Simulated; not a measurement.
# FH8NOSi: molecular dynamics, part 2 of 2

Aim: let a guess near a reaction's saddle point go and see which way it falls. Runs: 150 steps of 0.5 fs at constant energy, with velocities drawn for 100 K; 150 steps of 0.5 fs at constant energy, with velocities drawn for 100 K. Reaction type: exchange6.

UKS B3LYP/6-31G.

**9. Snapshots as a file**

Extended XYZ, with forces in eV/Å:

```xyz
12
time_fs=9.5 T=773 dE=-0.8779
Si    0.095    1.124   -1.019   -0.563    0.482   -1.710
H    -0.701    0.956    0.176   -1.015   -0.965    1.788
H    -0.508    0.557   -2.350    0.265    0.397    0.747
H    -0.478    2.589   -0.931    0.583   -0.187   -0.694
O     1.766    1.511   -0.933   -0.170    0.963    0.126
H     0.037   -1.507    0.551    0.395    1.090   -1.120
F     0.619   -0.818   -0.642    0.242   -0.235    0.165
H    -0.986   -0.373    1.254    0.417   -0.394   -0.408
N    -0.680   -1.375    1.338   -0.079    0.826    0.163
H     2.442    0.852   -1.042    0.574   -0.960   -0.037
H    -0.254   -1.521    2.230    0.255   -0.273    0.978
H    -1.461   -1.976    1.186   -0.904   -0.743    0.002
12
time_fs=19.0 T=545 dE=-0.5798
Si    0.031    1.141   -1.022    1.081    2.000    0.985
H    -0.888    0.797    0.365    1.067    0.740   -1.741
H    -0.540    0.653   -2.287   -0.098   -0.869   -0.327
H    -0.307    2.578   -1.276   -0.198    0.352    0.478
O     1.875    1.550   -0.936   -2.716   -0.436    0.050
H     0.197   -1.137    0.191   -1.079   -1.776    2.646
F     0.626   -0.871   -0.626    1.702    0.765   -2.653
H    -0.979   -0.457    1.269   -0.873    2.019    0.231
N    -0.685   -1.388    1.352    0.678   -0.827   -0.123
H     2.418    0.763   -1.052    0.565   -0.712    0.032
H    -0.348   -1.566    2.268    0.881   -0.203    1.037
H    -1.459   -1.984    1.203   -1.009   -1.054   -0.615
12
time_fs=28.0 T=609 dE=-0.6567
Si    0.009    1.203   -1.029    3.521    0.659   -2.973
H    -0.767    0.887    0.093   -1.265   -0.177    2.113
H    -0.554    0.386   -2.207    0.098    0.630    0.244
H    -0.221    2.682   -1.354   -0.376   -0.273    0.232
O     1.883    1.539   -0.941   -2.739   -0.101    0.066
H     0.045   -1.357    0.537    0.764    1.012   -1.284
F     0.662   -0.914   -0.640   -0.097   -0.284    1.014
H    -1.098   -0.554    1.444   -2.132    4.853    0.128
N    -0.702   -1.394    1.378    2.246   -4.112   -0.609
H     2.337    0.689   -0.954    0.414   -0.848    0.103
H    -0.255   -1.635    2.233    0.444   -0.479    1.031
H    -1.363   -2.077    1.085   -0.878   -0.878   -0.064
12
time_fs=37.5 T=929 dE=-1.0725
Si    0.058    1.288   -1.075   -1.995    0.596    1.132
H    -0.864    1.107    0.322    1.213   -0.125   -1.262
H    -0.567    0.348   -2.092    0.229    0.522   -0.007
H    -0.396    2.703   -1.270    0.193    0.128   -0.447
O     1.781    1.477   -0.943   -0.664    0.249   -0.050
H     0.222   -1.083    0.206   -1.278   -0.868    2.288
F     0.699   -0.972   -0.615    1.648    0.223   -1.847
H    -1.196   -0.652    1.576   -2.707    4.689    0.994
N    -0.715   -1.425    1.410    2.660   -3.732   -1.236
H     2.216    0.640   -0.764    0.644   -0.731    0.128
H    -0.225   -1.753    2.208    0.763   -0.128    0.938
H    -1.312   -2.155    1.101   -0.707   -0.823   -0.631
12
time_fs=47.0 T=993 dE=-1.1572
Si    0.068    1.392   -1.110   -2.676    0.960    0.188
H    -0.496    1.180    0.267   -0.575   -0.163    0.113
H    -0.534    0.586   -2.149   -0.498   -0.705   -0.641
H    -0.428    2.780   -1.476    0.415    0.022    0.110
O     1.683    1.391   -0.939    2.786    1.217   -0.186
H     0.070   -1.047    0.336    1.211   -0.957   -0.865
F     0.762   -1.032   -0.594   -0.990    0.074    1.527
H    -1.226   -0.725    1.684   -2.553    3.805    1.033
N    -0.719   -1.476    1.439    2.167   -1.645   -1.496
H     2.150    0.628   -0.619    0.349   -0.953    0.134
H    -0.194   -1.760    2.237    0.801   -0.627    0.480
H    -1.320   -2.188    1.095   -0.435   -1.028   -0.398
12
time_fs=56.0 T=999 dE=-1.1664
Si    0.009    1.506   -1.149    0.014   -0.843   -0.188
H    -0.538    1.153    0.262   -0.408    0.503   -0.809
H    -0.634    0.639   -2.300    0.291    0.451    0.880
H    -0.174    2.915   -1.648   -0.075    0.001    0.382
O     1.720    1.329   -0.932    0.052    0.801   -0.442
H     0.425   -1.591    0.197   -0.837    0.914    0.518
F     0.806   -1.088   -0.539    0.870   -0.409   -0.760
H    -1.282   -0.790    1.761   -1.870    3.181    0.939
N    -0.732   -1.500    1.465    2.250   -4.328   -1.053
H     2.010    0.472   -0.600    0.014   -0.550    0.054
H    -0.093   -1.851    2.169   -0.083    0.200    0.421
H    -1.284   -2.276    1.107   -0.219    0.080    0.057
12
time_fs=65.5 T=1264 dE=-1.5097
Si   -0.044    1.616   -1.198    1.492   -0.048    1.909
H    -1.074    1.389    0.093    1.263    0.350   -1.082
H    -0.698    0.765   -2.189   -0.176   -0.302   -0.737
H     0.039    3.061   -1.555   -0.335    0.106   -0.050
O     1.773    1.276   -0.931   -2.716    0.476   -0.185
H     0.256   -1.394    0.310    0.057    0.092   -0.138
F     0.880   -1.169   -0.499   -0.389   -0.257    0.467
H    -1.139   -0.741    1.651   -1.476    2.829    0.271
N    -0.726   -1.592    1.493    1.654   -2.858   -0.349
H     1.765    0.319   -0.714    0.485   -0.486    0.103
H    -0.163   -1.844    2.312   -0.176   -0.173   -0.323
H    -1.413   -2.317    1.263    0.317    0.270    0.115
12
time_fs=75.0 T=1081 dE=-1.2751
Si   -0.045    1.723   -1.230    2.361    0.036   -1.264
H    -1.075    1.719   -0.230   -0.684   -0.502    1.647
H    -0.712    0.914   -2.330    0.324    0.221   -0.050
H     0.019    3.209   -1.473    0.201   -0.219   -0.328
O     1.698    1.223   -0.936   -2.187    1.250   -0.189
H     0.297   -1.295    0.228   -1.895   -1.100    2.479
F     0.935   -1.257   -0.440    2.097    0.348   -2.496
H    -1.036   -0.757    1.497   -0.803    2.351    0.254
N    -0.705   -1.674    1.517   -0.159   -1.730    0.639
H     1.776    0.258   -0.854    0.025   -0.632    0.168
H    -0.272   -1.865    2.431    0.098    0.043   -0.589
H    -1.530   -2.282    1.418    0.624   -0.068   -0.270
```

Reading of run 2. At the last frame the bonds meant to break are whole and the new ones absent: it fell back to the reactants' side (H4OSi + H3N + FH). The temperature starts at 100 K and averages 973 K in the second half, where it ranges from 661 to 1307 K; the start was no minimum (force components up to 3.5 eV/Å), and the potential energy that it sheds (94 meV/atom) turns into motion, which in so few atoms is no thermal temperature. The total energy strays from its start by at most 0.79 meV/atom, 0.9 % of the mean kinetic energy, so a step of 0.5 fs is short enough over this time. The bonding pattern changes, first at 4.5 fs: H6–N9 forms. By that distance rule the pieces at the end are H4OSi + H3N + FH; a long dative bond can count as broken.

**10. Summary of results**

This closing draws on all 2 parts.

| quantity | value |
| --- | --- |
| run 1: length | 150 steps of 0.5 fs |
| run 1: temperature, first and last step | 100 and 1279 K |
| run 1: temperature, second half | mean 942 K, from 591 to 1279 K |
| run 1: potential energy, second half | -91 meV/atom from this run's first step |
| run 1: largest change of the total energy | 0.75 meV/atom |
| run 1: bonds formed or broken | 4 |
| run 2: length | 150 steps of 0.5 fs |
| run 2: temperature, first and last step | 100 and 1081 K |
| run 2: temperature, second half | mean 973 K, from 661 to 1307 K |
| run 2: potential energy, second half | -94 meV/atom from this run's first step |
| run 2: largest change of the total energy | 0.79 meV/atom |
| run 2: bonds formed or broken | 5 |

What this shows: Mean temperatures of the second halves: 942 K, 973 K. Bonds changed in run 1, run 2. Run 2: at the last frame the bonds meant to break are whole and the new ones absent: it fell back to the reactants' side (H4OSi + H3N + FH). Averages from a run of 75 fs with 12 atoms are rough. The nuclei move classically, without zero-point motion, which matters most for hydrogen. The basis is very small, so the numbers are rough.

Cost: two timed runs behind this (B3LYP/6-31G dynamics; inputs of 12 atoms) took 11 min of wall time each, on one thread of Arm Neoverse V1. Launch command: `dft run input.yaml --threads 1 --pin off --max-ram 2048MiB --backend cpu --events-out ev --progress --plain --runs-dir out`. The hosts were shared with other jobs. The program was a development build.
